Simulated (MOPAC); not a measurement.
# CH4As (SMILES C[AsH]) at AM1

What is the vertical ionisation energy of CH4As at AM1? 

The results are computed with MOPAC 23.2.5.

14 further runs of the same task are left out: 14 set aside as unsound or not needed.

### Step 1. The structure to begin with

The species is CH4As (6 atoms), meant as a doublet with charge 0. SMILES: `C[AsH]`. Geometry: optimised at AM1.

Bond lengths: C1–As2 1.975 Å, C1–H3 1.110 Å, C1–H4 1.110 Å, C1–H5 1.110 Å, As2–H6 1.520 Å. Angles: C1–As2–H6 95.3°, As2–C1–H3 110.2°, As2–C1–H4 108.9°, As2–C1–H5 110.3°, H3–C1–H4 109.2°, H3–C1–H5 108.9°, H4–C1–H5 109.3°.

### Step 2. Vibrational wavenumbers at AM1

mol.mop

```
thermo force uhf am1 aux(precision=9) threads=1
CH4As, AM1

C 0.017155 1 -0.364045 1 -0.435336 1
As 0.305764 1 0.127063 1 1.455640 1
H -1.058872 1 -0.274686 1 -0.694833 1
H 0.344333 1 -1.413614 1 -0.587604 1
H 0.604937 1 0.303072 1 -1.100465 1
H -0.198091 1 1.553428 1 1.309550 1
```

The run is started by

```bash
$ mopac mol.mop
```

mol.out:

```text
MOPAC v23.2.5
AM1 CALCULATION RESULTS
[...]
           Empirical Formula: C H4 As  =     6 atoms
      MOLECULAR POINT GROUP   :   Cs
[...]
 DIPOLE           X         Y         Z       TOTAL
 POINT-CHG.     1.037    -0.445     0.808     1.388
 HYBRID        -1.586     0.700    -1.269     2.149
 SUM           -0.549     0.256    -0.461     0.761
          GRADIENT NORM =   0.02225
[...]
          ZERO POINT ENERGY      26.576 KCAL/MOL
[...]
 FREQUENCY           165.54         C 1 -- H 5         +34.9% (245.4%)      0.4%
[...]
 FREQUENCY           556.77         C 1 -- As2         +31.8% (127.0%)    100.0%
[...]
 FREQUENCY          2212.21         As2 -- H 6        +100.0% (100.0%)    100.0%
[...]
 FREQUENCY          3083.04         C 1 -- H 3         +49.2% ( 72.2%)     97.9%
[...]
 FREQUENCY          3087.72         C 1 -- H 4         +63.4% ( 82.0%)     99.1%
[...]
 FREQUENCY          3171.03         C 1 -- H 4         +35.4% ( 57.1%)     97.8%
[...]
   TEMP. (K)   PARTITION FUNCTION   H.O.F.    ENTHALPY  HEAT CAPACITY ENTROPY
                                   KCAL/MOL   CAL/MOLE    CAL/K/MOL  CAL/K/MOL
 298.00  VIB.     0.2153D+01                   713.4119     5.6842     3.9178
         ROT.     0.1009D+05                   888.2803     2.9808    21.3017
         INT.     0.2173D+05                  1601.6922     8.6651    25.2196
         TRA.     0.8387D+27                  1480.4672     4.9680    39.4335
         TOT.                       25.705    3082.1594    13.6331    64.6530
 200.00  VIB.     0.1490D+01                   272.5741     3.3042     2.1556
         ROT.     0.5549D+04                   596.1613     2.9808    20.1131
[...]
           FORCE CONSTANT IN CARTESIAN COORDINATES (Millidynes/A)
    ATOM   CHEMICAL       X               Y               Z
   NUMBER   SYMBOL  FORCE CONSTANT  FORCE CONSTANT  FORCE CONSTANT
      1       C        4.582057        7.300679        7.503861
      2      As        2.514960        0.843617        2.503519
      3       H        1.088469        4.846345        0.689633
      4       H        1.039518        1.651185        3.931987
      5       H        1.088609        1.782463        3.753375
      6       H        0.311080        0.666938        2.178504
[...]
 * JOB ENDED NORMALLY *
[...]
```

Wall time 0.08 s (1 thread of Arm Neoverse N1, shared host).

### Step 3. The singlet cation: a single-point energy at AM1

input.mop

```
AM1 DISP CHARGE=1 1SCF AUX(PRECISION=6) THREADS=1
energy of CH4As

C      0.017155 +1    -0.364045 +1    -0.435336 +1
As     0.305764 +1     0.127063 +1     1.455640 +1
H     -1.058872 +1    -0.274686 +1    -0.694833 +1
H      0.344333 +1    -1.413614 +1    -0.587604 +1
H      0.604937 +1     0.303072 +1    -1.100465 +1
H     -0.198091 +1     1.553428 +1     1.309550 +1
```

The run is started by

```bash
$ mopac input.mop
```

input.out:

```text
MOPAC v23.2.5
AM1 CALCULATION RESULTS
[...]
           Empirical Formula: C H4 As  =     6 atoms
      MOLECULAR POINT GROUP   :   Cs
[...]
     SCF FIELD WAS ACHIEVED
[...]
                              SUM =        220.76450 KCAL/MOL = FINAL HEAT OF FORMATION
          TOTAL ENERGY            =       -298.98352 EV
          ELECTRONIC ENERGY       =       -714.42010 EV
          CORE-CORE REPULSION     =        415.43657 EV
          COSMO AREA              =         87.28 SQUARE ANGSTROMS
          COSMO VOLUME            =         70.93 CUBIC ANGSTROMS
          IONIZATION POTENTIAL    =         16.612923 EV
          HOMO LUMO ENERGIES (EV) =        -16.613 -8.248
          NO. OF FILLED LEVELS    =          6
          MOLECULAR WEIGHT        =         90.9642         POINT GROUP:  Cs
[...]
                             CARTESIAN COORDINATES
   1    C        0.017155000    -0.364045000    -0.435336000
   2   As        0.305764000     0.127063000     1.455640000
   3    H       -1.058872000    -0.274686000    -0.694833000
   4    H        0.344333000    -1.413614000    -0.587604000
   5    H        0.604937000     0.303072000    -1.100465000
   6    H       -0.198091000     1.553428000     1.309550000
           Empirical Formula: C H4 As  =     6 atoms
      MOLECULAR POINT GROUP   :   Cs
[...]
              NET ATOMIC CHARGES AND DIPOLE CONTRIBUTIONS
  ATOM NO.   TYPE          CHARGE      No. of ELECS.   s-Pop       p-Pop
    1          C          -0.528085        4.5281     1.27235     3.25573
    2         As           1.106093        3.8939     1.85444     2.03947
    3          H           0.170815        0.8292     0.82918
    4          H           0.159651        0.8403     0.84035
    5          H           0.170023        0.8300     0.82998
    6          H          -0.078496        1.0785     1.07850
 DIPOLE           X         Y         Z       TOTAL
 POINT-CHG.     0.341    -0.330     0.999     1.106
 HYBRID        -0.812     1.111    -1.875     2.326
 SUM           -0.471     0.781    -0.876     1.265
[...]
 * JOB ENDED NORMALLY *
[...]
```

It took 0.04 s on 1 thread of Arm Neoverse N1, shared host.

### Step 4. Outcome

At AM1:

| quantity | value |
| --- | --- |
| run 2, AM1: heat of formation | 25.7 kcal/mol |
| run 2, AM1: lowest harmonic wavenumber | 166 cm⁻¹ |
| run 2, AM1: highest harmonic wavenumber | 3171 cm⁻¹ |
| run 2, AM1: zero-point energy | 111.2 kJ/mol |
| singlet cation: total energy | -10.98744 Eh |
| singlet cation: HOMO energy | -16.61 eV |
| singlet cation: LUMO energy | -8.25 eV |
| singlet cation: HOMO–LUMO gap | 8.37 eV |
| singlet cation: heat of formation | 220.8 kcal/mol |
| vertical ionisation energy (to the singlet cation) | 8.459 eV |

In words: Removing an electron at fixed nuclei costs 8.46 eV (816 kJ/mol). Only the singlet of the ionised species was computed; a triplet could lie lower. All 12 modes (run 2, AM1) are real, so the shape is a minimum at this level.
